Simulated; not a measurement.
# Zn3Se2S: the cost of one run

Program: an electronic-structure code. Level of theory: DFT PBE, scalar-relativistic, plane waves, PAW. These are calculated values, not measurements.

### Step 1. The structure to begin with

Symmetry: Cmc2_1, No. 36, orthorhombic system. Conventional cell: a = 11.639 Å, b = 6.720 Å, c = 6.346 Å, α = 90.00°, β = 90.00°, γ = 90.00°. Zn (site symmetry 1) has 3 Se at 2.36 to 2.44 Å and 1 S at 2.36 Å as nearest neighbours. Zn (site symmetry m) has 2 Se at 2.36 Å and 2 S at 2.36 to 2.44 Å as nearest neighbours. Se (site symmetry 1) is surrounded by 4 Zn at 2.36 to 2.44 Å. S (site symmetry m) is surrounded by 4 Zn at 2.36 to 2.44 Å.

Structure file:

```
CELL_PARAMETERS angstrom
5.81962 -3.35996 0.00000
5.81962 3.35996 0.00000
0.00000 0.00000 6.34646
ATOMIC_POSITIONS crystal
Zn 0.16667 0.50000 0.50000
Zn 0.83333 0.16667 0.50000
Zn 0.50000 0.83333 0.50000
Zn 0.50000 0.16667 0.00000
Zn 0.16667 0.83333 0.00000
Zn 0.83333 0.50000 0.00000
Se 0.16667 0.50000 0.88500
Se 0.50000 0.83333 0.88500
Se 0.50000 0.16667 0.38500
Se 0.83333 0.50000 0.38500
S 0.83333 0.16667 0.88500
S 0.16667 0.83333 0.38500
```

The start is an ordering of an alloy on its end members' structure types: elements ordered on the sites of the ZnS type, S/Se on S (Cmc2_1, No. 36).

### Step 2. Probe: one point on a coarse mesh

Input file input.yaml:

```yaml
crystal:
  lattice:
    - [5.81962041, -3.35995941, 0.0]
    - [5.81962041, 3.35995941, 0.0]
    - [0.0, 0.0, 6.34645566]
  atoms:
    - { symbol: Zn, position: [0.16666667, 0.5, 0.5] }
    - { symbol: Zn, position: [0.83333333, 0.16666667, 0.5] }
    - { symbol: Zn, position: [0.5, 0.83333333, 0.5] }
    - { symbol: Zn, position: [0.5, 0.16666667, 0.0] }
    - { symbol: Zn, position: [0.16666667, 0.83333333, 0.0] }
    - { symbol: Zn, position: [0.83333333, 0.5, 0.0] }
    - { symbol: Se, position: [0.16666667, 0.5, 0.88499999] }
    - { symbol: Se, position: [0.5, 0.83333333, 0.88499999] }
    - { symbol: Se, position: [0.5, 0.16666667, 0.38499999] }
    - { symbol: Se, position: [0.83333333, 0.5, 0.38499999] }
    - { symbol: S, position: [0.83333333, 0.16666667, 0.88499999] }
    - { symbol: S, position: [0.16666667, 0.83333333, 0.38499999] }
basis:
  ecutwfc: 420
kpoints:
  mp_grid: { grid: [3, 3, 4] }
hamiltonian:
  xc: pbe
scf:
  occupations: { method: gaussian, width: 0.1 }
  lower_state_search: "off"
output:
  forces: true
  stress: true
  eigenvalues: true
```

Run with:

```
dft run input.yaml --threads 4 --pin off --max-ram 8192MiB --backend cpu --events-out ev --progress --plain --runs-dir out
```

What time and memory should one allow on 4 threads of Intel Xeon at 2.50GHz (Skylake/Cascade Lake), shared host?

About 27 s, with a peak of 0.83 GiB.
